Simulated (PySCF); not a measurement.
# CH4As (SMILES C[AsH]) at UCCSD(T)/6-31G(d) (spherical functions)

Aim: the vertical ionisation energy of CH4As at UCCSD(T)/6-31G* (spherical functions), from 2 runs. The job is set up through a Python script.

Program for the calculation: PySCF 2.14.0.

4 further runs of the same task are left out: 4 set aside as unsound or not needed.

### 1 Starting point

CH4As has 6 atoms, charge 0, and is taken as a doublet. As SMILES, `C[AsH]`. The shape is that of a PBE0-D4/def2-TZVP optimisation.

Bond lengths: C1–As2 1.967 Å, C1–H3 1.091 Å, C1–H4 1.090 Å, C1–H5 1.091 Å, As2–H6 1.530 Å. Angles: C1–As2–H6 94.2°, As2–C1–H3 110.3°, As2–C1–H4 109.1°, As2–C1–H5 110.4°, H3–C1–H4 109.2°, H3–C1–H5 108.6°, H4–C1–H5 109.2°.

### 2 The energy at UCCSD(T)/6-31G(d) (spherical functions)

Contents of job.py:

```python
from pyscf import gto, scf, cc

mol = gto.M(
    atom='''
C    0.022300  -0.363400  -0.429300
As   0.319400   0.121300   1.453800
H   -1.034100  -0.264500  -0.684500
H    0.333200  -1.396000  -0.584800
H    0.601600   0.288500  -1.085200
H   -0.200200   1.550100   1.283800
''',
    max_memory=1860,
    basis='6-31g*',
    verbose=4,
    spin=1,
)

calc0 = scf.UHF(mol)
calc0.conv_tol = 1e-10
calc0.kernel()
if not calc0.converged:
    calc0 = calc0.newton().run(calc0.mo_coeff, calc0.mo_occ)

mycc = cc.CCSD(calc0)
mycc.kernel()
e_t = mycc.ccsd_t()
e_tot = mycc.e_tot + e_t
print(f'total energy: {e_tot:.8f} hartree')
```

The run is started by

```console
OMP_NUM_THREADS=1 python job.py
```

The log of the run:

```text
PySCF version 2.14.0

[... 94 lines left out ...]
converged SCF energy = -2274.07789818717  <S^2> = 0.76309615  2S+1 = 2.0130536
[... 11 lines left out ...]
Init t2, MP2 energy = -0.404330398760397
[... 13 lines left out ...]
UCCSD converged
[... 2 lines left out ...]
total energy: -2274.50672728 hartree
```

Wall time 78 s (1 thread of Arm Neoverse V1, shared host); peak memory 0.42 GiB.

### 3 The singlet cation, same level

Contents of calc.py:

```python
from pyscf import gto, scf, cc

molecule = gto.M(
    atom='''
C        0.022300      -0.363400      -0.429300
As       0.319400       0.121300       1.453800
H       -1.034100      -0.264500      -0.684500
H        0.333200      -1.396000      -0.584800
H        0.601600       0.288500      -1.085200
H       -0.200200       1.550100       1.283800
''',
    max_memory=1860,
    charge=1,
    basis='6-31g*',
    verbose=3,
)

mf = scf.RHF(molecule)
mf.conv_tol = 1e-10
mf.kernel()
if not mf.converged:
    mf = mf.newton().run(mf.mo_coeff, mf.mo_occ)

mycc = cc.CCSD(mf)
mycc.kernel()
e_t = mycc.ccsd_t()
e_tot = mycc.e_tot + e_t
print('E = %.10f Eh' % e_tot)
```

The run is started by

```console
OMP_NUM_THREADS=1 python calc.py
```

The log of the run:

```text
converged SCF energy = -2273.77654606476
E(CCSD) = -2274.191856792765  E_corr = -0.4153107280075495
CCSD(T) correction = -0.00959198666757136
E = -2274.2014487794 Eh
```

Wall time 15 s (1 thread of Arm Neoverse V1, shared host); peak memory 0.21 GiB.

### 4 Outcome

At UCCSD(T)/6-31G* (spherical functions):

| quantity | value |
| --- | --- |
| doublet CH4As: total energy | -2274.50673 Eh |
| doublet CH4As: dipole moment (Hartree–Fock density) | 1.19 D |
| doublet CH4As: HOMO energy (Hartree–Fock orbitals) (highest over α and β) | -9.06 eV |
| doublet CH4As: LUMO energy (Hartree–Fock orbitals) (lowest over α and β) | 1.30 eV |
| doublet CH4As: correlation energy | -428.8 mEh |
| doublet CH4As: (T) correction | -9.41 mEh |
| doublet CH4As: ⟨S²⟩ of the reference determinant | 0.763 |
| doublet CH4As: T1 diagnostic | 0.007 |
| singlet cation: total energy | -2274.20145 Eh |
| singlet cation: HOMO energy (Hartree–Fock orbitals) | -17.63 eV |
| singlet cation: LUMO energy (Hartree–Fock orbitals) | -7.37 eV |
| singlet cation: HOMO–LUMO gap (Hartree–Fock orbitals) | 10.26 eV |
| singlet cation: correlation energy | -424.9 mEh |
| singlet cation: (T) correction | -9.59 mEh |
| singlet cation: T1 diagnostic | 0.009 |
| vertical ionisation energy (to the singlet cation) | 8.307 eV |

**Reading.** The vertical ionisation energy comes to 8.31 eV (192 kcal/mol). Only the singlet of the ionised species was computed; a triplet could lie lower. Mulliken charges (doublet CH4As) of the mean-field density run from -0.67 on C1 to +0.19 on H3; they depend strongly on the basis. The triples (doublet CH4As) make up 2.2 % of the correlation energy. The triples (singlet cation) make up 2.3 % of the correlation energy.
